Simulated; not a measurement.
# Be3SeO2: from a guess to a relaxed structure, part 2 of 3

Where does this trial cell of Be3SeO2 go when cell and atoms are let free?

DFT PBE, scalar-relativistic, plane waves, PAW. The steps go on from the part before.

### Step 4. Coarse relaxation

Input file input.yaml:

```yaml
crystal:
  lattice:
    - [4.55466112, 0.0, 0.0]
    - [-2.27733056, 3.94445224, 0.0]
    - [0.0, 0.0, 3.57740115]
  atoms:
    - { symbol: Be, position: [0.5, 0.0, 0.5] }
    - { symbol: Be, position: [0.5, 0.5, 0.5] }
    - { symbol: Be, position: [0.0, 0.5, 0.5] }
    - { symbol: Se, position: [0.0, 0.0, 0.0] }
    - { symbol: O, position: [0.33333333, 0.66666667, 0.0] }
    - { symbol: O, position: [0.66666667, 0.33333333, 0.0] }
basis:
  ecutwfc: 420
kpoints:
  mp_grid: { grid: [6, 6, 6] }
hamiltonian:
  xc: pbe
scf:
  occupations: { method: gaussian, width: 0.1 }
  lower_state_search: "off"
output:
  forces: true
  stress: true
  eigenvalues: true
relax:
  adjacent_minimum: "off"
  f_tol: 0.04
  max_steps: 70
  cell: { stress_tol: 0.4 }
```

Started as:

```sh
$ dft run input.yaml --threads 1 --pin off --max-ram 2560MiB --backend cpu --events-out ev --progress --plain --runs-dir out
```

The program printed:

```text
Warning: RAYON_NUM_THREADS=1 ignored (pool sized by the plan → 1); use --threads N
Engine: dft, x86_64-unknown-linux-gnu
Pseudopotentials: kind: paw
Pseudopotential: Be, paw, valence charge 2, recommended cutoff 420 eV (normal), Be.paw
Pseudopotential: Se, paw, valence charge 16, recommended cutoff 420 eV (normal), Se.paw
Pseudopotential: O, paw, valence charge 6, recommended cutoff 420 eV (normal), O.paw
Functional definition: PBE
  parameter kappa = 0.804
  parameter beta = 0.06672455060314922
  exchange = pbe_x(kappa = kappa, mu = beta*pi^2/3)
  correlation = pbe_c(beta = beta)
Crystal: 6 atoms, lattice volume = 64.270 Å³
Basis set: ecut = 420 eV, 1265 PW (Γ), exchange–correlation on 64×64×48 points (8 copies of the dense FFT grid, shifted against one another)
Bands: 23, of which v1, the nominal top of the filled ones, is band 17 counted from 1 (16 counted from 0)
Symmetry: 24 space group operations
Space group: P6/mmm (ITA 191), of the structure as read, at distance tolerance 4.0e-5 Å
k-points: 28 of 216
Non-local potential: Be, projectors of the file, l = 0: 2, l = 1: 2, l = 2: 1
Non-local potential: Se, projectors of the file, l = 0: 2, l = 1: 2, l = 2: 3, l = 3: 1
Non-local potential: O, projectors of the file, l = 0: 2, l = 1: 2, l = 2: 1
PAW form: soft (Blöchl's): semilocal exchange-correlation on the pseudo side does not see the compensation charge
PAW one-centre angular grid: Be, 110 points (default); XC on 64 Gauss nodes
PAW one-centre angular grid: Se, 590 points (default); XC on 64 Gauss nodes
PAW one-centre angular grid: O, 110 points (default); XC on 64 Gauss nodes
Initial density: superposition of atomic densities (neutral atoms: chi_scale 0, normalization atom), corrected by the library's trained network
Initial wavefunctions: pseudopotential atomic-orbital guess
Functional: x = pbe(κ = 0.804, μ = 0.2195149727645171), c = pbe(β = 0.06672455060314922)
SCF iter   1: F=—  HF=-6875.329162 eV  |F-HF|=—  |Δ(HF+E_count)|=         —  Δρ=5.47e-3  dr2=2.58e-2  ethr=1.77e-3  ⟨swp⟩=7.2  Hψ=3148  notcnv=0
preconditioner: auto → Kerker (q_TF=auto, 2.454 Å⁻¹)  [metal: Δε(μ)=0.045 eV  Ē_g=10.088 eV  σ=0.100 eV  W_gap=0.25  n_scr=20 (ndim 8)  ℏωp=22.7 eV  f_vac=0.000  D(μ)=4.46/eV (n_scr^D=46)]
SCF iter   2: F=—  HF=-6875.325666 eV  |F-HF|=—  |Δ(HF+E_count)|=   3.50e-3  Δρ=3.43e-3  dr2=1.15e-2  ethr=7.57e-5  ⟨swp⟩=1.0  Hψ=868  notcnv=0
SCF iter   3: F=—  HF=-6875.322844 eV  |F-HF|=—  |Δ(HF+E_count)|=   2.82e-3  Δρ=5.28e-4  dr2=2.21e-4  ethr=3.37e-5  ⟨swp⟩=2.0  Hψ=881  notcnv=0  defer=2
SCF iter   4: F=—  HF=-6875.322792 eV  |F-HF|=—  |Δ(HF+E_count)|=   5.23e-5  Δρ=2.52e-4  dr2=6.96e-5  ethr=6.50e-7  ⟨swp⟩=2.0  Hψ=959  notcnv=0  defer=2
SCF iter   5: F=—  HF=-6875.322979 eV  |F-HF|=—  |Δ(HF+E_count)|=   1.87e-4  Δρ=6.97e-5  dr2=4.46e-6  ethr=2.05e-7  ⟨swp⟩=2.8  Hψ=1105  notcnv=0  defer=2
SCF iter   6: F=—  HF=-6875.322978 eV  |F-HF|=—  |Δ(HF+E_count)|=   6.97e-7  Δρ=3.12e-5  dr2=6.90e-7  ethr=1.31e-8  ⟨swp⟩=2.1  Hψ=1071  notcnv=0  defer=2
SCF iter   7: F=-6875.322978 eV  HF=-6875.322978 eV  |F-HF|=4.04e-9  |Δ(HF+E_count)|=   1.07e-7  Δρ=4.27e-6  dr2=1.31e-8  ethr=2.94e-10  ⟨swp⟩=5.0  Hψ=2765  notcnv=0
SCF 1 converged in 7 iterations: F = -6875.322978 eV  dr2 = 1.31e-8
relax step   1: F+E_penalty+E_count = -6875.32297790 eV  Δ(F+E_penalty+E_count) = +0.000e0 eV  max|allowed force component| = 7.401e-17 eV/Å  Δτ_max = 0.0000 Å  P = -8.413 GPa  Ω = 64.270 Å³  (7 SCF iters, dr2 threshold 1.00e-7 eV, accepted)
Crystal: 6 atoms, lattice volume = 62.723 Å³
Basis set: ecut = 420 eV, 1277 PW (Γ), exchange–correlation on 64×64×48 points (8 copies of the dense FFT grid, shifted against one another)
Initial density: handed on by an earlier stage of this run
Initial wavefunctions: those handed on with the density
iter 1 solved again at ethr=1.90e-3 eV; its pass at ethr=3.10e-3 eV (dr2=6.47e-1 eV) is discarded
SCF iter   1: F=—  HF=-6876.551228 eV  |F-HF|=—  |Δ(HF+E_count)|=         —  Δρ=2.52e-2  dr2=6.47e-1  ethr=1.90e-3  ⟨swp⟩=1.0  Hψ=3820  notcnv=0
preconditioner: auto → Kerker (q_TF=auto, 2.464 Å⁻¹)  [metal: Δε(μ)=0.014 eV  Ē_g=10.613 eV  σ=0.100 eV  W_gap=0.08  n_scr=20 (ndim 8)  ℏωp=23.0 eV  f_vac=0.000  D(μ)=4.43/eV (n_scr^D=44)]
SCF iter   2: F=—  HF=-6876.462110 eV  |F-HF|=—  |Δ(HF+E_count)|=   8.91e-2  Δρ=1.08e-2  dr2=1.50e-1  ethr=1.90e-3  ⟨swp⟩=1.9  Hψ=703  notcnv=0
SCF iter   3: F=—  HF=-6876.434690 eV  |F-HF|=—  |Δ(HF+E_count)|=   2.74e-2  Δρ=2.43e-3  dr2=9.71e-3  ethr=4.41e-4  ⟨swp⟩=2.3  Hψ=1107  notcnv=0  defer=1
SCF iter   4: F=—  HF=-6876.432028 eV  |F-HF|=—  |Δ(HF+E_count)|=   2.66e-3  Δρ=1.11e-3  dr2=1.72e-3  ethr=2.86e-5  ⟨swp⟩=2.0  Hψ=987  notcnv=0  defer=2
SCF iter   5: F=—  HF=-6876.431523 eV  |F-HF|=—  |Δ(HF+E_count)|=   5.04e-4  Δρ=3.75e-4  dr2=1.36e-4  ethr=5.04e-6  ⟨swp⟩=2.4  Hψ=943  notcnv=0  defer=2
SCF iter   6: F=—  HF=-6876.431398 eV  |F-HF|=—  |Δ(HF+E_count)|=   1.25e-4  Δρ=9.35e-5  dr2=1.19e-5  ethr=3.99e-7  ⟨swp⟩=2.1  Hψ=996  notcnv=0  defer=2
SCF iter   7: F=-6876.431395 eV  HF=-6876.431395 eV  |F-HF|=7.94e-8  |Δ(HF+E_count)|=   2.97e-6  Δρ=2.41e-5  dr2=2.67e-7  ethr=1.76e-9  ⟨swp⟩=5.6  Hψ=3246  notcnv=0
SCF 2 converged in 7 iterations: F = -6876.431395 eV  dr2 = 2.67e-7
relax step   2: F+E_penalty+E_count = -6876.43139487 eV  Δ(F+E_penalty+E_count) = -1.108e0 eV  max|allowed force component| = 1.557e-16 eV/Å  Δτ_max = 0.0000 Å  P = -8.404 GPa  Ω = 62.723 Å³  energy of the carried Pulay correction = +2.560e-3 eV  (7 SCF iters, dr2 threshold 6.00e-7 eV, accepted)
Crystal: 6 atoms, lattice volume = 60.920 Å³
Basis set: ecut = 420 eV, 1217 PW (Γ), exchange–correlation on 64×64×48 points (8 copies of the dense FFT grid, shifted against one another)
iter 1 solved again at ethr=9.87e-4 eV; its pass at ethr=3.10e-3 eV (dr2=3.36e-1 eV) is discarded
SCF iter   1: F=—  HF=-6877.830792 eV  |F-HF|=—  |Δ(HF+E_count)|=         —  Δρ=2.02e-2  dr2=3.35e-1  ethr=9.87e-4  ⟨swp⟩=1.0  Hψ=4391  notcnv=0
preconditioner: auto → none  [insulator: Δε(μ)=0.104 eV  Ē_g=11.072 eV  σ=0.100 eV  W_gap=0.51  n_scr=8 (ndim 8)  ℏωp=23.3 eV  f_vac=0.000  D(μ)=2.13/eV (n_scr^D=20)  ε∞_Penn≈5.4]
SCF iter   2: F=—  HF=-6877.759343 eV  |F-HF|=—  |Δ(HF+E_count)|=   7.14e-2  Δρ=5.09e-3  dr2=2.03e-2  ethr=9.86e-4  ⟨swp⟩=2.5  Hψ=1025  notcnv=0
SCF iter   3: F=—  HF=-6877.756540 eV  |F-HF|=—  |Δ(HF+E_count)|=   2.80e-3  Δρ=1.31e-3  dr2=7.55e-4  ethr=5.97e-5  ⟨swp⟩=2.4  Hψ=1044  notcnv=0
SCF iter   4: F=—  HF=-6877.756603 eV  |F-HF|=—  |Δ(HF+E_count)|=   6.29e-5  Δρ=3.46e-4  dr2=4.17e-5  ethr=2.22e-6  ⟨swp⟩=2.1  Hψ=1095  notcnv=0
SCF iter   5: F=—  HF=-6877.756519 eV  |F-HF|=—  |Δ(HF+E_count)|=   8.42e-5  Δρ=9.18e-5  dr2=5.08e-6  ethr=1.23e-7  ⟨swp⟩=2.1  Hψ=1063  notcnv=0
SCF iter   6: F=-6877.756520 eV  HF=-6877.756520 eV  |F-HF|=2.70e-8  |Δ(HF+E_count)|=   7.58e-7  Δρ=1.77e-5  dr2=1.35e-7  ethr=1.76e-9  ⟨swp⟩=5.1  Hψ=3393  notcnv=0
SCF 3 converged in 6 iterations: F = -6877.756520 eV  dr2 = 1.35e-7
relax step   3: F+E_penalty+E_count = -6877.75651959 eV  Δ(F+E_penalty+E_count) = -1.325e0 eV  max|allowed force component| = 8.018e-17 eV/Å  Δτ_max = 0.0000 Å  P = -8.864 GPa  Ω = 60.920 Å³  energy of the carried Pulay correction = +6.000e-3 eV  (6 SCF iters, dr2 threshold 6.00e-7 eV, accepted)
[... from here on, the SCF cycles and remarks between the steps are left out ...]
relax step   4: F+E_penalty+E_count = -6879.37299915 eV  Δ(F+E_penalty+E_count) = -1.616e0 eV  max|allowed force component| = 1.449e-16 eV/Å  Δτ_max = 0.0000 Å  P = -9.796 GPa  Ω = 59.503 Å³  energy of the carried Pulay correction = +8.462e-3 eV  (6 SCF iters, dr2 threshold 6.00e-7 eV, accepted)
relax step   5: F+E_penalty+E_count = -6880.86428668 eV  Δ(F+E_penalty+E_count) = -1.491e0 eV  max|allowed force component| = 1.449e-16 eV/Å  Δτ_max = 0.0000 Å  P = -8.262 GPa  Ω = 57.411 Å³  energy of the carried Pulay correction = +1.308e-2 eV  (6 SCF iters, dr2 threshold 6.00e-7 eV, accepted)
relax step   6: F+E_penalty+E_count = -6881.85769231 eV  Δ(F+E_penalty+E_count) = -9.934e-1 eV  max|allowed force component| = 2.776e-17 eV/Å  Δτ_max = 0.0000 Å  P = -2.889 GPa  Ω = 54.870 Å³  energy of the carried Pulay correction = +1.934e-2 eV  (6 SCF iters, dr2 threshold 6.00e-7 eV, accepted)
relax step   7: F+E_penalty+E_count = -6882.10380267 eV  Δ(F+E_penalty+E_count) = -2.461e-1 eV  max|allowed force component| = 5.397e-17 eV/Å  Δτ_max = 0.0000 Å  P = +3.244 GPa  Ω = 53.012 Å³  energy of the carried Pulay correction = +2.366e-2 eV  (6 SCF iters, dr2 threshold 6.00e-7 eV, accepted)
relax step   8: F+E_penalty+E_count = -6882.13416576 eV  Δ(F+E_penalty+E_count) = -3.036e-2 eV  max|allowed force component| = 3.701e-17 eV/Å  Δτ_max = 0.0000 Å  P = -0.877 GPa  Ω = 54.318 Å³  energy of the carried Pulay correction = +1.992e-2 eV  (6 SCF iters, dr2 threshold 6.00e-7 eV, accepted)
relax step   9: F+E_penalty+E_count = -6882.13607139 eV  Δ(F+E_penalty+E_count) = -1.906e-3 eV  max|allowed force component| = 5.397e-17 eV/Å  Δτ_max = 0.0000 Å  P = +0.000 GPa  Ω = 53.994 Å³  energy of the carried Pulay correction = +2.093e-2 eV  (6 SCF iters, dr2 threshold 6.00e-7 eV, accepted)
relax step  10: F+E_penalty+E_count = -6882.16552101 eV  Δ(F+E_penalty+E_count) = -2.945e-2 eV  max|allowed force component| = 5.397e-17 eV/Å  Δτ_max = 0.0000 Å  P = +0.629 GPa  Ω = 53.994 Å³  stress off target by 1.12e0 GPa  SCF on the basis re-selected at this cell (its energy is not comparable with the rows above)  (6 SCF iters)
relax step  11: F+E_penalty+E_count = -6882.16578915 eV  Δ(F+E_penalty+E_count) = -2.681e-4 eV  max|allowed force component| = 8.327e-17 eV/Å  Δτ_max = 0.0000 Å  P = +0.033 GPa  Ω = 54.223 Å³  energy of the carried Pulay correction = -6.639e-4 eV  (6 SCF iters, dr2 threshold 6.00e-7 eV, accepted)
iter 1 solved again at ethr=3.59e-7 eV; its pass at ethr=3.10e-3 eV (dr2=1.22e-4 eV) is discarded
SCF iter   1: F=—  HF=-6882.166464 eV  |F-HF|=—  |Δ(HF+E_count)|=         —  Δρ=6.46e-5  dr2=1.15e-7  ethr=3.59e-7  ⟨swp⟩=2.1  Hψ=4273  notcnv=0
eigensolver tolerance schedule: the retry pair's looser diagonalisation over-reported the residual by 1064.06 of it (diagonalisation noise at 0.14 of the residual, at the tolerance the schedule requests for it); recorded, not acted on — ethr = c·dr2/N_el stays at c = 1.0e-1
preconditioner: auto → none  [metal: Δε(μ)=0.054 eV  Ē_g=13.289 eV  σ=0.100 eV  W_gap=0.29  n_scr=8 (ndim 8)  ℏωp=24.7 eV  f_vac=0.000  D(μ)=1.07/eV (n_scr^D=6)]
SCF iter   2: F=—  HF=-6882.166424 eV  |F-HF|=—  |Δ(HF+E_count)|=   4.04e-5  Δρ=3.16e-5  dr2=2.29e-8  ethr=3.37e-10  ⟨swp⟩=2.0  Hψ=1051  notcnv=0
iter 3 did not close the SCF: its close was put off for the readings that it lacked (scf_convergence_deferred on its scf_iter line)
SCF iter   3: F=-6882.166425 eV  HF=-6882.166425 eV  |F-HF|=4.05e-8  |Δ(HF+E_count)|=   1.64e-6  Δρ=5.03e-6  dr2=8.15e-10  ethr=6.73e-11  ⟨swp⟩=2.1  Hψ=876  notcnv=0
iter 4 did not close the SCF: its close was put off for the readings that it lacked (scf_convergence_deferred on its scf_iter line)
SCF iter   4: F=-6882.166425 eV  HF=-6882.166425 eV  |F-HF|=5.00e-11  |Δ(HF+E_count)|=   4.08e-8  Δρ=2.84e-7  dr2=1.04e-11  ethr=2.40e-12  ⟨swp⟩=2.0  Hψ=972  notcnv=0
iter 5 did not close the SCF: its close was put off for the readings that it lacked (scf_convergence_deferred on its scf_iter line)
SCF iter   5: F=-6882.166425 eV  HF=-6882.166425 eV  |F-HF|=1.82e-12  |Δ(HF+E_count)|=  5.18e-11  Δρ=3.69e-8  dr2=4.71e-13  ethr=1.00e-12  ⟨swp⟩=1.0  Hψ=644  notcnv=0
iter 6 did not close the SCF: its close was put off for the readings that it lacked (scf_convergence_deferred on its scf_iter line)
SCF iter   6: F=-6882.166425 eV  HF=-6882.166425 eV  |F-HF|=1.82e-12  |Δ(HF+E_count)|=    0.00e0  Δρ=4.98e-9  dr2=6.16e-15  ethr=1.00e-12  ⟨swp⟩=1.0  Hψ=644  notcnv=0
SCF iter   7: F=-6882.166425 eV  HF=-6882.166425 eV  |F-HF|=9.09e-13  |Δ(HF+E_count)|=    0.00e0  Δρ=1.44e-9  dr2=7.13e-16  ethr=1.00e-12  ⟨swp⟩=1.0  Hψ=1400  notcnv=0
SCF 12 converged in 7 iterations: F = -6882.166425 eV  dr2 = 7.13e-16
relax step  12: F+E_penalty+E_count = -6882.16642519 eV  Δ(F+E_penalty+E_count) = -6.360e-4 eV  max|allowed force component| = 7.401e-17 eV/Å  Δτ_max = 0.0000 Å  P = +0.055 GPa  Ω = 54.223 Å³  stress off target by 1.27e-1 GPa  SCF on the basis re-selected at this cell (its energy is not comparable with the rows above)  (7 SCF iters)
basis re-selected at this cell: Δ(F+E_penalty+E_count) = -6.360e-4 eV, ΔP = +0.023 GPa vs the last step (what re-selecting the basis moved, of the pressure what is left beyond the Pulay correction that the steps carried, after the strain that the cell walked since its last selection, with what the two solves' SCF thresholds leave and, on support functions, any second-order correction that the steps lacked; it is no measure of the basis error at this ecutwfc). This SCF's stress stands 1.27e-1 GPa from its target on what of the cell is left free (relax.cell.stress_tol is 4.00e-1 GPa) and its largest allowed force component is 7.40e-17 eV/Å (relax.f_tol is 4.00e-2 eV/Å): within both
SCF converged after 7 iterations
Free energy (F): -6882.166425 eV
Harris-Foulkes:  -6882.166425 eV  (|F-HF|=9.09e-13)
Internal energy: -6882.161079 eV  (E = F + TS)
E sigma→0 (E₀):  -6882.163752 eV
Entropy (-TS):   -0.005347 eV (-0.891 meV/atom)
Fermi energy:    11.999023 eV
--- Per-component energies (eV) ---
  E_band       = -301.750933
  E_kinetic    = 530.844294
  E_local      = -2991.589290  (includes V_loc(G=0)·N_el)
  E_nonlocal   = -488.920792
  E_hartree    = 1426.720753
  E_xc         = -311.986694
  E_vxc        = -350.503198  (∫ρ·V_xc dr)
  E_paw        = -2404.459833  (= ΣΔE_a)
  E_vpaw       = 144.972279  (= ΣTr[D̂ρ^β])
  E_aug_tail   = 0.004270  (compensation charges beyond the density's cutoff)
  E_ewald      = -2642.773787
  E_smearing   = -0.005347  (= −TS)
  E_closure    = 0.000000  (closes the sum)
  Σ components = -6882.166425   (vs F -6882.166425, Δ=0.00e0)
--- Forces (eV/Å), atoms counted from 1 ---
  atom   1  Be     0.00000000     0.00000000    -0.00000000
  atom   2  Be    -0.00000000     0.00000000    -0.00000000
  atom   3  Be     0.00000000     0.00000000     0.00000000
  atom   4  Se    -0.00000000     0.00000000     0.00000000
  atom   5  O      0.00000000    -0.00000000    -0.00000000
  atom   6  O      0.00000000     0.00000000     0.00000000
  max |Σ_I F_I| component: 5.55e-17 eV/Å
--- Stress (GPa, compression-positive) ---
        0.126792       0.000000      -0.000000
        0.000000       0.126792      -0.000000
       -0.000000      -0.000000      -0.087635
  P = ⅓ Tr σ = 0.0553 GPa (0.553 kbar)
--- Band table (eV; the first three rows and the last of 28) ---
  k-point 0: bands = ["-36.3826", "-36.2939", "-36.2939", "-36.2069", "-36.2069", "-10.4932", "-9.6194", "-3.4421", "2.9980", "2.9980", "3.1495", "3.1495", "6.2833", "7.2262", "8.3732", "8.3732", "12.2987", "15.2519", "16.2063", "16.9866", "16.9866", "18.9489", "18.9489"]
  k-point 1: bands = ["-36.3650", "-36.2992", "-36.2992", "-36.2064", "-36.2064", "-10.2445", "-9.3407", "-2.9051", "3.1815", "3.1815", "3.6449", "3.6449", "4.7506", "5.4846", "8.6943", "8.6943", "12.1606", "13.3488", "16.6635", "16.6635", "17.1105", "17.4021", "17.4021"]
  k-point 2: bands = ["-36.3296", "-36.3096", "-36.3096", "-36.2054", "-36.2054", "-9.6780", "-8.6939", "-1.3876", "2.3443", "2.9074", "3.5874", "3.5874", "4.9385", "4.9385", "7.4947", "9.5393", "9.5393", "13.8533", "13.8533", "14.8411", "15.5307", "15.5307", "19.1914"]
  k-point 27: bands = ["-36.3148", "-36.3148", "-36.3119", "-36.2049", "-36.2049", "-8.8379", "-8.8379", "-0.3950", "1.5702", "1.5702", "3.8397", "4.4156", "4.6764", "4.6764", "6.8912", "10.9687", "10.9687", "12.0108", "12.0108", "14.1185", "17.5209", "17.5209", "17.6709"]
--- Relaxed structure (10 steps of the walk, 10 accepted, 2 SCFs on fresh bases) ---
  F+E_penalty+E_count = -6882.16642519 eV   max|allowed force component| = 7.401e-17 eV/Å   (the final SCF, on the basis selected at the relaxed cell)
  cell:  # Å, volume = 54.2234 Å³
    - [4.931476515415577, -6.204747155735154e-34, 0.0]
    - [-2.4657382577077884, 4.270783940516251, 0.0]
    - [0.0, 0.0, 2.5745527156519836]
  atoms:
    - { symbol: Be, position: [0.5, 5.816135881397933e-35, 0.5000000000000001] }
    - { symbol: Be, position: [0.5, 0.5, 0.5000000000000001] }
    - { symbol: Be, position: [0.0, 0.5, 0.5000000000000001] }
    - { symbol: Se, position: [-3.611629994071353e-35, -3.9491234159173064e-35, 0.0] }
    - { symbol: O, position: [0.3333333333333333, 0.6666666666666666, 0.0] }
    - { symbol: O, position: [0.6666666666666666, 0.3333333333333333, 0.0] }
```

It took 22 s on 1 thread of Intel Xeon 6975P-C (Granite Rapids), shared host; peak memory 0.4 GiB.

Relaxation path:

| step | energy from step 1 (eV/cell) | largest force component (eV/Å) | pressure (GPa) | volume (Å³) |
| --- | --- | --- | --- | --- |
| 1 | 0.0000 | 0.0000 | -8.41 | 64.27 |
| 2 | -1.1084 | 0.0000 | -8.40 | 62.72 |
| 3 | -2.4335 | 0.0000 | -8.86 | 60.92 |
| 4 | -4.0500 | 0.0000 | -9.80 | 59.50 |
| 5 | -5.5413 | 0.0000 | -8.26 | 57.41 |
| 6 | -6.5347 | 0.0000 | -2.89 | 54.87 |
| 7 | -6.7808 | 0.0000 | 3.24 | 53.01 |
| 8 | -6.8112 | 0.0000 | -0.88 | 54.32 |
| 9 | -6.8131 | 0.0000 | 0.00 | 53.99 |
| 10 | -6.8425 | 0.0000 | 0.63 | 53.99 |
| 11 | -6.8428 | 0.0000 | 0.03 | 54.22 |
| 12 | -6.8434 | 0.0000 | 0.06 | 54.22 |

Step 1 is the start. Steps 10, 12 each repeat the geometry before them on a plane-wave basis chosen anew, so the energy can jump there without any move.

|  | before | after | change |
| --- | --- | --- | --- |
| a (Å) | 4.555 | 4.931 | +8.3 % |
| b (Å) | 4.555 | 4.931 | +8.3 % |
| c (Å) | 3.577 | 2.575 | -28.0 % |
| volume (Å³/atom) | 10.71 | 9.04 | -15.6 % |
| shortest distance (Å) | 2.220 | 1.919 | -13.5 % |
| space group (0.01 Å) | P6/mmm | P6/mmm | same |

Forces and stress were held to the start's 24 operations: a distortion of lower symmetry was not tested.

### Step 5. Spin check on a coarse mesh

Input file input.yaml:

```yaml
crystal:
  lattice:
    - [4.9314765154, 0.0, 0.0]
    - [-2.4657382577, 4.2707839405, 0.0]
    - [0.0, 0.0, 2.5745527157]
  atoms:
    - { symbol: Be, position: [0.5, 0.0, 0.5] }
    - { symbol: Be, position: [0.5, 0.5, 0.5] }
    - { symbol: Be, position: [0.0, 0.5, 0.5] }
    - { symbol: Se, position: [0.0, 0.0, 0.0] }
    - { symbol: O, position: [0.3333333333, 0.6666666667, 0.0], spin: 1.0 }
    - { symbol: O, position: [0.6666666667, 0.3333333333, 0.0], spin: 1.0 }
basis:
  ecutwfc: 420
kpoints:
  mp_grid: { grid: [6, 6, 6] }
hamiltonian:
  xc: pbe
scf:
  occupations: { method: gaussian, width: 0.1 }
  lower_state_search: "off"
output:
  forces: true
  stress: true
  eigenvalues: true
  populations: true
magnetization:
  spin_polarized: true
```

Started as:

```sh
$ dft run input.yaml --threads 1 --pin off --max-ram 2560MiB --backend cpu --events-out ev --progress --plain --runs-dir out
```

The program printed, cut to the lines that bear on the results:

```text
[...]
SCF converged after 15 iterations
Magnetization: -0.0000 μB (17.0000 up, 17.0000 down)
Absolute magnetization: 0.0000 μB (∫|ρ↑−ρ↓|, with the PAW one-centre terms)
Spin contamination: 0.0000 ħ² per cell (⟨S²⟩ above its minimum at these occupations)
[...]
        0.000000       0.000000      -0.087624
  P = ⅓ Tr σ = 0.0553 GPa (0.553 kbar)
--- Band table (eV; the first three rows and the last of 56) ---
[... band rows left out ...]
[...]
--- Löwdin populations: 6 sites ---
  site symbol       q [e]    m [muB]
     0     Be      0.5532    -0.0000
     1     Be      0.5532    -0.0000
     2     Be      0.5532    -0.0000
     3     Se     16.7377     0.0000
     4      O      7.2386    -0.0000
     5      O      7.2386    -0.0000
  spilling = 0.033102 (of n_electrons = 34.000000)
```

Wall time 4.6 s (1 thread of Intel Xeon 6975P-C (Granite Rapids), shared host); peak memory 0.41 GiB.

Site by site:

| atom | Löwdin electrons |
| --- | --- |
| Be1 | 0.55 |
| Be2 | 0.55 |
| Be3 | 0.55 |
| Se4 | 16.74 |
| O5 | 7.24 |
| O6 | 7.24 |

The Löwdin counts miss 1.13 of the 34 electrons, which the atomic orbitals do not span, so they are no charges.

The same cell is solved with trial moments on O. The largest site moment that stays is 0.00 μB and the cell's total 0.00 μB. The workflow keeps spin only above 0.25 μB on a site, so the next run goes without spin.

[end of part 2 of 3]
